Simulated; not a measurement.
# CoSn2: the cost of one run

Computed with an electronic-structure code (DFT r2SCAN, scalar-relativistic, plane waves, PAW, unless a step's input says otherwise).

### 1 The starting structure

It takes space group P6/mmm (No. 191, hexagonal). Conventional cell: a = 3.855 Å, b = 3.855 Å, c = 4.162 Å, α = 90.00°, β = 90.00°, γ = 120.00°. Around Co (site symmetry 6/mmm) lie 12 Sn at 3.05 Å. Sn (site symmetry -6m2) is surrounded by 3 Sn at 2.23 Å.

Coordinates:

```cif
data_structure
_symmetry_space_group_name_H-M 'P6/mmm'
_symmetry_Int_Tables_number 191
_cell_length_a 3.8551
_cell_length_b 3.8551
_cell_length_c 4.1625
_cell_angle_alpha 90.000
_cell_angle_beta 90.000
_cell_angle_gamma 120.000
_cell_volume 53.57
loop_
_atom_site_label
_atom_site_type_symbol
_atom_site_symmetry_multiplicity
_atom_site_Wyckoff_symbol
_atom_site_fract_x
_atom_site_fract_y
_atom_site_fract_z
_atom_site_occupancy
Co1 Co 1 a 0.00000 0.00000 0.00000 1
Sn1 Sn 2 d 0.33333 0.66667 0.50000 1
```

This is candidate A: AlB2 type (P6/mmm, No. 191).

(A quick probe on a coarse mesh, which set the mesh and smearing, is not shown.)

### 3 A loose first relaxation (candidate A)

File input.yaml:

```yaml
crystal:
  lattice:
    - [3.8550921797, 0.0, 0.0]
    - [-1.9275460898, 3.3386077615, 0.0]
    - [0.0, 0.0, 4.1624749448]
  atoms:
    - { symbol: Co, position: [0.0, 0.0, 0.0], spin: 2.04 }
    - { symbol: Sn, position: [0.3333333333, 0.6666666667, 0.5] }
    - { symbol: Sn, position: [0.6666666667, 0.3333333333, 0.5] }
basis:
  ecutwfc: 500
kpoints:
  mp_grid: { grid: [6, 6, 4] }
hamiltonian:
  xc: r2scan
scf:
  occupations: { method: gaussian, width: 0.1 }
  lower_state_search: "off"
output:
  forces: true
  stress: true
  eigenvalues: true
  populations: true
magnetization:
  spin_polarized: true
relax:
  adjacent_minimum: "off"
  f_tol: 0.04
  max_steps: 70
  cell: { stress_tol: 0.4 }
```

The run is started by

```
dft run input.yaml --threads 1 --pin off --max-ram 3072MiB --backend cpu --events-out ev --progress --plain --runs-dir out
```

**Question.** How long does this run take on 1 thread of Intel Xeon 6975P-C (Granite Rapids), shared host, and how much memory does it need?

About 3.2 min, with a peak of 0.64 GiB.
